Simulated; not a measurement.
Predict the output of the script below (unnamed code's Python interface).

Script `c2h3fosi_ip.py`:
```python
"""Vertical ionisation energy and electron affinity of C2H3FOSi."""

import dft as az


def energy(molecule, charge=0, unpaired=0):
    calc = (
        molecule.calculation()
        .basis(gaussian="def2-SVPD")
        .functional("r2SCAN")
    )
    if charge:
        calc = calc.charge(charge)
    if unpaired:
        calc = calc.spin("collinear", total=unpaired)
    report = calc.run(threads=1, backend="cpu").report
    if report["published_state_doubts"]:
        print("  doubts:", report["published_state_doubts"])
    return report["free_energy_ev"]


def main() -> None:
    molecule = (
        az.Crystal.molecule()
        .atom("C", (-0.6847, 1.8185, 1.077))
        .atom("C", (-0.808, 0.7715, 0.5629))
        .atom("O", (-0.9493, -0.4301, 0.0028))
        .atom("Si", (0.5385, -1.0755, -0.6374))
        .atom("F", (0.1171, -2.5379, -1.254))
        .atom("H", (-0.6794, 2.8447, 1.5107))
        .atom("H", (1.5353, -1.2413, 0.4161))
        .atom("H", (1.0226, -0.2071, -1.7339))
    )

    # total-energy differences at one geometry
    parent = energy(molecule, 0, 0)
    cation = energy(molecule, 1, 1)
    print(f"E(N)   = {parent:.5f} eV")
    print(f"E(N-1) = {cation:.5f} eV  (1 unpaired)")
    print(f"vertical ionisation energy {cation - parent:.3f} eV")
    anion = energy(molecule, -1, 1)
    print(f"E(N+1) = {anion:.5f} eV  (1 unpaired)")
    print(f"vertical electron affinity {parent - anion:.3f} eV" + ("" if anion < parent else " (unbound in this basis)"))
    print(f"fundamental gap IP - EA = {cation + anion - 2 * parent:.3f} eV")


if __name__ == "__main__":
    main()
```

```console
$ python c2h3fosi_ip.py
E(N)   = -14752.49751 eV
E(N-1) = -14742.45122 eV  (1 unpaired)
vertical ionisation energy 10.046 eV
E(N+1) = -14751.35695 eV  (1 unpaired)
vertical electron affinity -1.141 eV (unbound in this basis)
fundamental gap IP - EA = 11.187 eV
```

At this unrelaxed geometry removing an electron costs 10.05 eV and an added one is unbound in this basis (by 1.14 eV).

Total energies depend on the basis set; only differences at equal settings carry meaning. The geometry is a force-field or estimated start, not a minimum of this method, and the basis set is short of its limit. All parts are taken at fixed geometry, without zero-point energy. At an unrelaxed start these energies can be a whole eV from those at the minimum, and a small affinity can change sign. A negative electron affinity means that the anion is unbound here; its size hangs on the basis and tends to about zero as the basis grows, and so does its part in any gap built on it. It ran for 55 s on 1 thread of Intel(R) Xeon(R) Processor @ 2.30GHz (shared host), peak memory 0.46 GiB.
